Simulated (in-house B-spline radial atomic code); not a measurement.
**Rg⁵⁺: excited configurations**

Aim: the energies of several excited configurations of Rg⁵⁺ above a reference configuration, each from its own self-consistent run.

Method: Dirac-Hartree-Fock, average of configuration, Fermi nucleus, basis-set limit. Code: in-house B-spline radial atomic code version 1.

## Step 1: What is computed

* element: roentgenium (Z = 111)
* charge: +5
* electrons: 106
* configuration: [Rn] 5f14 6d5 7s1
* Hamiltonian: Dirac-Coulomb
* nucleus: Fermi, rms radius 6.052 fm

The outer shells:

[Rn] 5f14 6d5 7s1
```
[Rn] core
5f [↑↓][↑↓][↑↓][↑↓][↑↓][↑↓][↑↓]
6d [↑ ][↑ ][↑ ][↑ ][↑ ]
7s [↑ ]
```

The boxes draw the filling by Hund's rule, which heavy ions in jj coupling don't follow; these runs average over all states of the configuration.

The configuration is taken from the isoelectronic series, and need not be the lowest at this charge.

Settings, as recorded:

```ini
Z = 111
electrons = 106.0
configuration = [Rn] 5f14 6d5 7s1
hamiltonian = dirac
method = hf
spin_polarised = False
nucleus = fermi
rms_radius = 6.0522139476378785
mass_number = 282
atomic_mass = 282.169343
speed_of_light = 137.035999084
```

This reference run was done before. Its total energy is -46164.769164 hartree, and its levels are (the highest eight at most):

| orbital | occupation | energy (eV) | <r> (bohr) |
| --- | --- | --- | --- |
| 6s1/2 | 2 | -209.67 | 0.9571 |
| 6p1/2 | 2 | -167.55 | 1.018 |
| 5f5/2 | 6 | -146.85 | 0.7176 |
| 5f7/2 | 8 | -140.79 | 0.7343 |
| 6p3/2 | 4 | -123.03 | 1.227 |
| 6d3/2 | 2 | -73.656 | 1.495 |
| 6d5/2 | 3 | -70.074 | 1.570 |
| 7s1/2 | 1 | -63.477 | 2.065 |

## Step 2: Configuration [Xe] 4f14 5d9 5f14 6s2 6p6 6d5 7s1 11s1

Changes to the settings of step 1:

```diff
@@ -2,3 +2,3 @@
 electrons = 106.0
-configuration = [Rn] 5f14 6d5 7s1
+configuration = [Xe] 4f14 5d9 5f14 6s2 6p6 6d5 7s1 11s1
 hamiltonian = dirac
```

Results of the run (chosen fields of its result record, rounded):

```text
{
  "status": "converged",
  "iterations": 11,
  "energy [hartree]": {"total": -46152.3769706, "kinetic": 65129.2855511, "nuclear": -126808.452201, "coulomb": 16184.2369917, "exact_exchange": -657.447312191},
  "breit [hartree]": {"gaunt": 85.56166, "retardation": -8.681529, "frequency_dependence": -2.451293},
  "qed [hartree]": {"uehling": -28.96623, "wichmann_kroll": 1.821065},
  "recoil [hartree]": 0.0438803,
  "orbitals [hartree, bohr; first row names the columns]": [
    ["name", "occ", "eps", "<r>"],
    ["1s1/2", 2.0, -6903.8969, 0.0099944],
    ["2s1/2", 2.0, -1407.4682, 0.040982],
    ["2p1/2", 2.0, -1368.4215, 0.031926],
    ["2p3/2", 4.0, -989.70143, 0.0451],
    ["3s1/2", 2.0, -382.35063, 0.10847],
    ["3p1/2", 2.0, -363.72323, 0.10044],
    ["3p3/2", 4.0, -271.72859, 0.12384],
    ["3d3/2", 4.0, -243.04796, 0.10574],
    ["3d5/2", 6.0, -227.22743, 0.11214],
    ["4s1/2", 2.0, -112.89144, 0.23297],
    ["4p1/2", 2.0, -103.82555, 0.22868],
    ["4p3/2", 4.0, -77.484044, 0.27063],
    ["4d3/2", 4.0, -63.42197, 0.26261],
    ["4d5/2", 6.0, -59.101684, 0.27401],
    ["5s1/2", 2.0, -32.060649, 0.46412],
    ["5p1/2", 2.0, -27.956526, 0.47251],
    ["5p3/2", 4.0, -20.510232, 0.55384],
    ["4f5/2", 6.0, -40.68285, 0.25321],
    ["4f7/2", 8.0, -39.432614, 0.2585],
    ["5d3/2", 3.6, -14.529912, 0.58689],
    ["5d5/2", 5.4, -13.441425, 0.61143],
    ["5f5/2", 6.0, -6.1836123, 0.70685],
    ["5f7/2", 8.0, -5.9540685, 0.72242],
    ["6s1/2", 2.0, -8.4000434, 0.94592],
    ["6p1/2", 2.0, -6.8237004, 1.0025],
    ["6p3/2", 4.0, -5.1142951, 1.2002],
    ["6d3/2", 2.0, -3.2212895, 1.4348],
    ["6d5/2", 3.0, -3.0708595, 1.5025],
    ["7s1/2", 1.0, -2.7195846, 1.9815],
    ["11s1/2", 1.0, -0.38341999, 11.892]
  ],
  "sum_r [bohr^k]": {"-1": 1143.229, "1": 60.11457, "2": 201.4242},
  "energy_minus_base [hartree]": 12.3921932
}
```

It took 1.9 s on 1 thread, shared host.

energy_minus_base is the energy less that of the reference run.

## Step 3: Configuration [Xe] 4f14 5d9 5f14 5g1 6s2 6p6 6d5 7s1

Changes to the settings of step 2:

```diff
@@ -2,3 +2,3 @@
 electrons = 106.0
-configuration = [Xe] 4f14 5d9 5f14 6s2 6p6 6d5 7s1 11s1
+configuration = [Xe] 4f14 5d9 5f14 5g1 6s2 6p6 6d5 7s1
 hamiltonian = dirac
```

From the record:

```text
{
  "status": "converged",
  "iterations": 10,
  "energy [hartree]": {"total": -46152.734459, "kinetic": 65129.5478185, "nuclear": -126824.89513, "coulomb": 16200.0597434, "exact_exchange": -657.446891278},
  "breit [hartree]": {"gaunt": 85.56135, "retardation": -8.681489, "frequency_dependence": -2.451302},
  "qed [hartree]": {"uehling": -28.9661, "wichmann_kroll": 1.821058},
  "recoil [hartree]": 0.04388111,
  "orbitals [hartree, bohr; first row names the columns]": [
    ["name", "occ", "eps", "<r>"],
    ["1s1/2", 2.0, -6903.7478, 0.0099944],
    ["2s1/2", 2.0, -1407.3186, 0.040982],
    ["2p1/2", 2.0, -1368.2721, 0.031926],
    ["2p3/2", 4.0, -989.55184, 0.0451],
    ["3s1/2", 2.0, -382.20059, 0.10847],
    ["3p1/2", 2.0, -363.5733, 0.10044],
    ["3p3/2", 4.0, -271.57858, 0.12384],
    ["3d3/2", 4.0, -242.89803, 0.10574],
    ["3d5/2", 6.0, -227.07747, 0.11214],
    ["4s1/2", 2.0, -112.74098, 0.23297],
    ["4p1/2", 2.0, -103.67521, 0.22868],
    ["4p3/2", 4.0, -77.333583, 0.27063],
    ["4d3/2", 4.0, -63.271558, 0.26261],
    ["4d5/2", 6.0, -58.951238, 0.27401],
    ["5s1/2", 2.0, -31.909515, 0.46412],
    ["5p1/2", 2.0, -27.805548, 0.47251],
    ["5p3/2", 4.0, -20.359051, 0.55383],
    ["4f5/2", 6.0, -40.532478, 0.25321],
    ["4f7/2", 8.0, -39.282229, 0.2585],
    ["5d3/2", 3.6, -14.378732, 0.58688],
    ["5d5/2", 5.4, -13.290182, 0.61142],
    ["5f5/2", 6.0, -6.0323136, 0.70683],
    ["5f7/2", 8.0, -5.8027462, 0.72239],
    ["5g7/2", 0.44444, -0.73748549, 4.2921],
    ["5g9/2", 0.55556, -0.73822207, 4.281],
    ["6s1/2", 2.0, -8.2476603, 0.94592],
    ["6p1/2", 2.0, -6.6715688, 1.0025],
    ["6p3/2", 4.0, -4.9619054, 1.2002],
    ["6d3/2", 2.0, -3.0694474, 1.4357],
    ["6d5/2", 3.0, -2.9192071, 1.5039],
    ["7s1/2", 1.0, -2.5721825, 1.9815]
  ],
  "sum_r [bohr^k]": {"-1": 1143.377, "1": 52.51418, "2": 64.68875},
  "energy_minus_base [hartree]": 12.0347049
}
```

Wall time 2 s (1 thread, shared host).

## Step 4: [Rn] 5f14 6d5 11p1

Changes to the settings of step 3:

```diff
@@ -2,3 +2,3 @@
 electrons = 106.0
-configuration = [Xe] 4f14 5d9 5f14 5g1 6s2 6p6 6d5 7s1
+configuration = [Rn] 5f14 6d5 11p1
 hamiltonian = dirac
```

From the record:

```text
{
  "status": "converged",
  "iterations": 9,
  "energy [hartree]": {"total": -46162.7813394, "kinetic": 65136.7817338, "nuclear": -126881.04788, "coulomb": 16241.6721774, "exact_exchange": -660.187370607},
  "breit [hartree]": {"gaunt": 85.57468, "retardation": -8.683903, "frequency_dependence": -2.451131},
  "qed [hartree]": {"uehling": -28.9619, "wichmann_kroll": 1.82081},
  "recoil [hartree]": 0.0438606,
  "orbitals [hartree, bohr; first row names the columns]": [
    ["name", "occ", "eps", "<r>"],
    ["1s1/2", 2.0, -6903.2064, 0.0099944],
    ["2s1/2", 2.0, -1406.7695, 0.040983],
    ["2p1/2", 2.0, -1367.7234, 0.031927],
    ["2p3/2", 4.0, -989.00774, 0.045101],
    ["3s1/2", 2.0, -381.696, 0.10847],
    ["3p1/2", 2.0, -363.06642, 0.10045],
    ["3p3/2", 4.0, -271.08153, 0.12384],
    ["3d3/2", 4.0, -242.39488, 0.10575],
    ["3d5/2", 6.0, -226.5771, 0.11215],
    ["4s1/2", 2.0, -112.27313, 0.233],
    ["4p1/2", 2.0, -103.21096, 0.2287],
    ["4p3/2", 4.0, -76.874808, 0.27069],
    ["4d3/2", 4.0, -62.818951, 0.26242],
    ["4d5/2", 6.0, -58.500409, 0.2738],
    ["5s1/2", 2.0, -31.534112, 0.46506],
    ["5p1/2", 2.0, -27.456071, 0.4736],
    ["5p3/2", 4.0, -20.055468, 0.55557],
    ["4f5/2", 6.0, -40.071007, 0.25335],
    ["4f7/2", 8.0, -38.821348, 0.25864],
    ["5d3/2", 4.0, -14.042373, 0.59038],
    ["5d5/2", 6.0, -12.96271, 0.61558],
    ["6s1/2", 2.0, -8.0742299, 0.95712],
    ["6p1/2", 2.0, -6.532117, 1.0158],
    ["6p3/2", 4.0, -4.8860657, 1.219],
    ["5f5/2", 6.0, -5.7782236, 0.71708],
    ["5f7/2", 8.0, -5.5553111, 0.73368],
    ["6d3/2", 2.0, -3.0583848, 1.4739],
    ["6d5/2", 3.0, -2.9209859, 1.5443],
    ["11p1/2", 0.33333, -0.34881508, 12.805],
    ["11p3/2", 0.66667, -0.32804143, 13.621]
  ],
  "sum_r [bohr^k]": {"-1": 1143.882, "1": 60.72091, "2": 240.1263},
  "energy_minus_base [hartree]": 1.98782453
}
```

Wall time 1.7 s (1 thread, shared host).

## Step 5: Run with [Rn] 5f14 6d4 7s1 8d1

Changes to the settings of step 4:

```diff
@@ -2,3 +2,3 @@
 electrons = 106.0
-configuration = [Rn] 5f14 6d5 11p1
+configuration = [Rn] 5f14 6d4 7s1 8d1
 hamiltonian = dirac
```

From the record:

```text
{
  "status": "converged",
  "iterations": 9,
  "energy [hartree]": {"total": -46162.910285, "kinetic": 65138.8083369, "nuclear": -126883.387036, "coulomb": 16241.4442699, "exact_exchange": -659.775855804},
  "breit [hartree]": {"gaunt": 85.57707, "retardation": -8.684047, "frequency_dependence": -2.450991},
  "qed [hartree]": {"uehling": -28.96453, "wichmann_kroll": 1.82096},
  "recoil [hartree]": 0.04386116,
  "orbitals [hartree, bohr; first row names the columns]": [
    ["name", "occ", "eps", "<r>"],
    ["1s1/2", 2.0, -6903.2058, 0.0099944],
    ["2s1/2", 2.0, -1406.7777, 0.040983],
    ["2p1/2", 2.0, -1367.729, 0.031927],
    ["2p3/2", 4.0, -989.01473, 0.045101],
    ["3s1/2", 2.0, -381.70272, 0.10847],
    ["3p1/2", 2.0, -363.07183, 0.10045],
    ["3p3/2", 4.0, -271.08628, 0.12384],
    ["3d3/2", 4.0, -242.39979, 0.10575],
    ["3d5/2", 6.0, -226.58185, 0.11215],
    ["4s1/2", 2.0, -112.27819, 0.23299],
    ["4p1/2", 2.0, -103.21382, 0.2287],
    ["4p3/2", 4.0, -76.877845, 0.27069],
    ["4d3/2", 4.0, -62.820686, 0.26242],
    ["4d5/2", 6.0, -58.502202, 0.2738],
    ["5s1/2", 2.0, -31.538067, 0.46501],
    ["5p1/2", 2.0, -27.455924, 0.47362],
    ["5p3/2", 4.0, -20.056665, 0.55565],
    ["4f5/2", 6.0, -40.073482, 0.25334],
    ["4f7/2", 8.0, -38.823819, 0.25864],
    ["5d3/2", 4.0, -14.041722, 0.59043],
    ["5d5/2", 6.0, -12.962429, 0.6156],
    ["6s1/2", 2.0, -8.0745316, 0.95409],
    ["6p1/2", 2.0, -6.5132843, 1.0126],
    ["6p3/2", 4.0, -4.8542599, 1.2162],
    ["5f5/2", 6.0, -5.7769502, 0.71605],
    ["5f7/2", 8.0, -5.5541616, 0.73256],
    ["6d3/2", 1.6, -3.0292937, 1.463],
    ["6d5/2", 2.4, -2.8907895, 1.5316],
    ["7s1/2", 1.0, -2.5802982, 2.0085],
    ["8d3/2", 0.4, -0.75100488, 5.6344],
    ["8d5/2", 0.6, -0.73572569, 5.7612]
  ],
  "sum_r [bohr^k]": {"-1": 1143.904, "1": 53.48893, "2": 79.58557},
  "energy_minus_base [hartree]": 1.85887887
}
```

Run time: 1.7 s. Hardware: 1 thread, shared host.

## Step 6: Run with [Xe] 4f14 5d9 5f14 6s2 6p6 6d5 7s1 8g1

Changes to the settings of step 5:

```diff
@@ -2,3 +2,3 @@
 electrons = 106.0
-configuration = [Rn] 5f14 6d4 7s1 8d1
+configuration = [Xe] 4f14 5d9 5f14 6s2 6p6 6d5 7s1 8g1
 hamiltonian = dirac
```

From the record:

```text
{
  "status": "converged",
  "iterations": 10,
  "energy [hartree]": {"total": -46152.2889945, "kinetic": 65129.1078679, "nuclear": -126808.004011, "coulomb": 16184.0527883, "exact_exchange": -657.445640056},
  "breit [hartree]": {"gaunt": 85.56138, "retardation": -8.681493, "frequency_dependence": -2.451301},
  "qed [hartree]": {"uehling": -28.96611, "wichmann_kroll": 1.821058},
  "recoil [hartree]": 0.04388021,
  "orbitals [hartree, bohr; first row names the columns]": [
    ["name", "occ", "eps", "<r>"],
    ["1s1/2", 2.0, -6903.9, 0.0099944],
    ["2s1/2", 2.0, -1407.4708, 0.040982],
    ["2p1/2", 2.0, -1368.4243, 0.031926],
    ["2p3/2", 4.0, -989.7041, 0.0451],
    ["3s1/2", 2.0, -382.3529, 0.10847],
    ["3p1/2", 2.0, -363.72561, 0.10044],
    ["3p3/2", 4.0, -271.73089, 0.12384],
    ["3d3/2", 4.0, -243.05033, 0.10574],
    ["3d5/2", 6.0, -227.22978, 0.11214],
    ["4s1/2", 2.0, -112.89333, 0.23297],
    ["4p1/2", 2.0, -103.82754, 0.22868],
    ["4p3/2", 4.0, -77.485932, 0.27063],
    ["4d3/2", 4.0, -63.423906, 0.26261],
    ["4d5/2", 6.0, -59.103592, 0.27401],
    ["5s1/2", 2.0, -32.061954, 0.46412],
    ["5p1/2", 2.0, -27.957979, 0.47251],
    ["5p3/2", 4.0, -20.511528, 0.55384],
    ["4f5/2", 6.0, -40.684823, 0.25321],
    ["4f7/2", 8.0, -39.434575, 0.2585],
    ["5d3/2", 3.6, -14.531227, 0.58688],
    ["5d5/2", 5.4, -13.442698, 0.61142],
    ["5f5/2", 6.0, -6.184887, 0.70684],
    ["5f7/2", 8.0, -5.9553305, 0.72241],
    ["6s1/2", 2.0, -8.400507, 0.94594],
    ["6p1/2", 2.0, -6.8244409, 1.0025],
    ["6p3/2", 4.0, -5.1149155, 1.2002],
    ["6d3/2", 2.0, -3.2222238, 1.4351],
    ["6d5/2", 3.0, -3.0718572, 1.5029],
    ["7s1/2", 1.0, -2.7233973, 1.9779],
    ["8g7/2", 0.44444, -0.29216108, 13.521],
    ["8g9/2", 0.55556, -0.29249967, 13.501]
  ],
  "sum_r [bohr^k]": {"-1": 1143.224, "1": 61.73024, "2": 253.4599},
  "energy_minus_base [hartree]": 12.4801694
}
```

Run time: 2.1 s. Hardware: 1 thread, shared host.

Radial density 4πr²n(r) and radial functions P(r) = rR(r):

| r (bohr) | 4πr²n | 6d5/2 | 7s1/2 | 8g9/2 |
| --- | --- | --- | --- | --- |
| 0.00197 | 127.2 | 0.0001 | 0.0879 | 0.0000 |
| 0.00334 | 176.1 | 0.0005 | 0.0926 | 0.0000 |
| 0.00568 | 200.1 | 0.0021 | 0.0731 | 0.0000 |
| 0.00967 | 179.7 | 0.0083 | 0.0117 | 0.0000 |
| 0.0164 | 172.2 | 0.0299 | -0.0842 | 0.0000 |
| 0.0280 | 221.7 | 0.0919 | -0.1284 | 0.0000 |
| 0.0475 | 192.2 | 0.2037 | 0.0186 | 0.0001 |
| 0.0809 | 222.3 | 0.2316 | 0.1822 | 0.0006 |
| 0.138 | 165.4 | -0.1024 | -0.1236 | 0.0034 |
| 0.234 | 173.0 | -0.3085 | -0.1052 | 0.0134 |
| 0.398 | 71.92 | 0.3650 | 0.3309 | 0.0355 |
| 0.676 | 54.18 | 0.1595 | -0.4305 | 0.0649 |
| 1.15 | 18.95 | -0.8875 | 0.1066 | 0.1083 |
| 1.96 | 3.590 | -0.6555 | 0.8719 | 0.1900 |
| 3.33 | 0.1118 | -0.0920 | 0.2498 | 0.1060 |
| 5.66 | 0.04402 | -0.0011 | 0.0058 | -0.2094 |
| 9.62 | 0.06027 | 0.0000 | 0.0000 | 0.2452 |
| 16.4 | 0.1206 | 0.0000 | 0.0000 | -0.3471 |
| 27.8 | 0.0001070 | 0.0000 | 0.0000 | -0.0103 |
| 47.3 | 7.070e-13 | 0.0000 | 0.0000 | 0.0000 |

Clear maxima of the radial density (full grid of the record): 0.0057, 0.028, 0.081, 0.23, 5.7, 9.6, 16 bohr.

X-ray form factor of the spherical density:

| sinθ/λ (1/Å) | f (electrons) |
| --- | --- |
| 0 | 106.000 |
| 0.1 | 101.906 |
| 0.2 | 94.157 |
| 0.3 | 84.789 |
| 0.4 | 75.938 |
| 0.6 | 61.766 |
| 0.8 | 51.628 |
| 1 | 44.245 |
| 1.4 | 34.338 |
| 1.8 | 27.483 |
| 2.5 | 18.935 |
| 4 | 11.856 |
| 6 | 7.308 |

## Step 7: Run with [Rn] 5f14 6d4 7s1 10f1

Changes to the settings of step 6:

```diff
@@ -2,3 +2,3 @@
 electrons = 106.0
-configuration = [Xe] 4f14 5d9 5f14 6s2 6p6 6d5 7s1 8g1
+configuration = [Rn] 5f14 6d4 7s1 10f1
 hamiltonian = dirac
```

From the record:

```text
{
  "status": "converged",
  "iterations": 10,
  "energy [hartree]": {"total": -46162.4562393, "kinetic": 65138.3707217, "nuclear": -126870.031294, "coulomb": 16228.9654626, "exact_exchange": -659.761130059},
  "breit [hartree]": {"gaunt": 85.57684, "retardation": -8.684004, "frequency_dependence": -2.450992},
  "qed [hartree]": {"uehling": -28.96457, "wichmann_kroll": 1.820962},
  "recoil [hartree]": 0.04386042,
  "orbitals [hartree, bohr; first row names the columns]": [
    ["name", "occ", "eps", "<r>"],
    ["1s1/2", 2.0, -6903.3264, 0.0099944],
    ["2s1/2", 2.0, -1406.8983, 0.040983],
    ["2p1/2", 2.0, -1367.8496, 0.031927],
    ["2p3/2", 4.0, -989.13521, 0.0451],
    ["3s1/2", 2.0, -381.82253, 0.10847],
    ["3p1/2", 2.0, -363.19169, 0.10045],
    ["3p3/2", 4.0, -271.20599, 0.12384],
    ["3d3/2", 4.0, -242.5196, 0.10575],
    ["3d5/2", 6.0, -226.70162, 0.11215],
    ["4s1/2", 2.0, -112.39757, 0.23299],
    ["4p1/2", 2.0, -103.33317, 0.2287],
    ["4p3/2", 4.0, -76.997147, 0.27069],
    ["4d3/2", 4.0, -62.939929, 0.26242],
    ["4d5/2", 6.0, -58.621425, 0.2738],
    ["5s1/2", 2.0, -31.656882, 0.465],
    ["5p1/2", 2.0, -27.574659, 0.47362],
    ["5p3/2", 4.0, -20.175336, 0.55564],
    ["4f5/2", 6.0, -40.192822, 0.25334],
    ["4f7/2", 8.0, -38.943153, 0.25864],
    ["5d3/2", 4.0, -14.160264, 0.59042],
    ["5d5/2", 6.0, -13.080926, 0.61559],
    ["6s1/2", 2.0, -8.1915325, 0.95395],
    ["6p1/2", 2.0, -6.6296624, 1.0125],
    ["6p3/2", 4.0, -4.9696385, 1.2159],
    ["5f5/2", 6.0, -5.8952546, 0.71594],
    ["5f7/2", 8.0, -5.6724306, 0.73243],
    ["6d3/2", 1.6, -3.1433925, 1.4628],
    ["6d5/2", 2.4, -3.0044846, 1.5312],
    ["7s1/2", 1.0, -2.6906924, 2.0041],
    ["10f5/2", 0.42857, -0.28817601, 14.662],
    ["10f7/2", 0.57143, -0.28727544, 14.715]
  ],
  "sum_r [bohr^k]": {"-1": 1143.783, "1": 62.46065, "2": 285.7201},
  "energy_minus_base [hartree]": 2.31292457
}
```

Run time: 1.9 s. Hardware: 1 thread, shared host.

## Step 8: Energies above the reference

| net move | configuration | energy above the reference (eV) | largest <r> (bohr) |
| --- | --- | --- | --- |
| 6d → 8d | [Rn] 5f14 6d4 7s1 8d1 | 50.583 | 5.76 |
| 7s → 11p | [Rn] 5f14 6d5 11p1 | 54.091 | 13.6 |
| 6d → 10f | [Rn] 5f14 6d4 7s1 10f1 | 62.938 | 14.7 |
| 5d → 5g | [Xe] 4f14 5d9 5f14 5g1 6s2 6p6 6d5 7s1 | 327.48 | 4.29 |
| 5d → 11s | [Xe] 4f14 5d9 5f14 6s2 6p6 6d5 7s1 11s1 | 337.21 | 11.9 |
| 5d → 8g | [Xe] 4f14 5d9 5f14 6s2 6p6 6d5 7s1 8g1 | 339.60 | 13.5 |

Quantum defects of the promoted electron, δ = n − ζ/√(−2ε) with ζ = 6 and ε its orbital energy in hartree:

| promotion | δ |
| --- | --- |
| 6d → 8d | 3.074 |
| 7s → 11p | 3.669 |
| 6d → 10f | 2.090 |
| 5d → 11s | 4.148 |
| 5d → 8g | 0.153 |

What this shows: At the bottom stands 6d → 8d (50.583 eV), at the top 5d → 8g (339.60 eV). 3 of them lie more than 2 % above the ionisation threshold that Koopmans' theorem gives (63.477 eV), where such states can decay by emitting an electron. Of those tabulated, the defect is largest for 11s (4.15) and least for 8g (0.15): low angular momentum penetrates the core, high angular momentum stays outside it. Two partly filled shells share a symmetry and can mix in the average, which may lower the energy, for: 6d → 8d; 5d → 5g; 5d → 11s; 5d → 8g. These are averages over configurations, without correlation, not spectroscopic levels.
